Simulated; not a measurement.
# CsGe: single points about a listed cell

Aim: see how energy, forces, stress and gap of CsGe answer to further strains and shifts. Nothing is relaxed unless a step says so.

Computed with an electronic-structure code (DFT PBE, scalar-relativistic, plane waves, PAW, unless a step's input says otherwise).

## (1) The structure to begin with

The structure is orthorhombic, space group Cmcm (No. 63). The conventional cell has a = 5.766 Å, b = 14.234 Å, c = 4.127 Å, α = 90.00°, β = 90.00°, γ = 90.00°. Cs (site symmetry m2m) has 7 Ge at 3.80 to 4.26 Å and 2 Cs at 4.13 Å as nearest neighbours. Around Ge (site symmetry m2m) lie 2 Ge at 2.54 Å.

Coordinates:

```xyz
4
Lattice="2.8828 -7.1170 0.0000 2.8828 7.1170 0.0000 0.0000 0.0000 4.1268" Properties=species:S:1:pos:R:3 pbc="T T T"
Cs    2.8828   -2.1100    3.0951
Cs    2.8828    2.1100    1.0317
Ge    2.8828   -6.3733    3.0951
Ge    2.8828    6.3733    1.0317
```

The structure comes from the Materials Project (structure only).

## (2) A distortion of lower symmetry

What differs from the listed cell: strain xx, yy, zz, yz, xz, xy = +2.3, +5.0, +5.7, +0.0, +0.0, -1.3 %; atoms moved by 0.03 Å root mean square, at most 0.04 Å.

Contents of input.yaml:

```yaml
crystal:
  lattice:
    - [3.0432649816, -7.5105495639, 0.0]
    - [2.857369464, 7.4352507757, 0.0]
    - [0.0, 0.0, 4.3613514594]
  atoms:
    - { symbol: Cs, position: [0.6418687101, 0.3486745733, 0.7533794184] }
    - { symbol: Cs, position: [0.3581312899, 0.6513254267, 0.2533794184] }
    - { symbol: Ge, position: [0.9491037381, 0.0521279788, 0.7466205816] }
    - { symbol: Ge, position: [0.0508962619, 0.9478720212, 0.2466205816] }
basis:
  ecutwfc: 420
kpoints:
  mp_grid: { grid: [8, 8, 8] }
hamiltonian:
  xc: pbe
scf:
  occupations: { method: gaussian, width: 0.1 }
output:
  forces: true
  stress: true
  eigenvalues: true
  populations: true
```

## (3) A change within a subgroup

Contents of input.yaml:

```yaml
crystal:
  lattice:
    - [2.7774510907, -6.9386314722, 0.0]
    - [2.9394335555, 7.0042440458, 0.0]
    - [0.0, 0.0, 3.8195458568]
  atoms:
    - { symbol: Cs, position: [0.6720511738, 0.3735802214, 0.75] }
    - { symbol: Cs, position: [0.3279488262, 0.6264197786, 0.25] }
    - { symbol: Ge, position: [0.954794205, 0.0530354398, 0.75] }
    - { symbol: Ge, position: [0.045205795, 0.9469645602, 0.25] }
basis:
  ecutwfc: 420
kpoints:
  mp_grid: { grid: [8, 8, 10] }
hamiltonian:
  xc: pbe
scf:
  occupations: { method: gaussian, width: 0.1 }
output:
  forces: true
  stress: true
  eigenvalues: true
```

**Question.** What will these runs give? Wanted: for each run, case; energy; pressure; largest force.

**Answer**, as computed:

| step | case | energy (meV/atom) | pressure (GPa) | largest force (eV/Å) | gap on the mesh (eV) |
| --- | --- | --- | --- | --- | --- |
| 2 | a distortion of lower symmetry | +0.0 | -1.8 | 0.69 | 0.00 |
| 3 | a change within a subgroup | +19.7* | 2.9 | 1.05 | 0.00 |

Energies are counted from step 2, with the smearing taken to zero; a star marks another k mesh, which can shift energies by itself, so starred rows don't rank against the others. A gap of 0.00 means none on the mesh at this level.

In words: Among the distorted cells of the listed formula and level the largest force, 1.05 eV/Å, comes in step 3, shared by 2 atoms. The distorted cells of the listed formula and level show no gap on the mesh.

Run times: of two timed runs behind this (PBE single point; inputs of 4 atoms), the shorter took 41 s of wall time and the longer 87 s, on one thread (processor not recorded). The program was a development build.
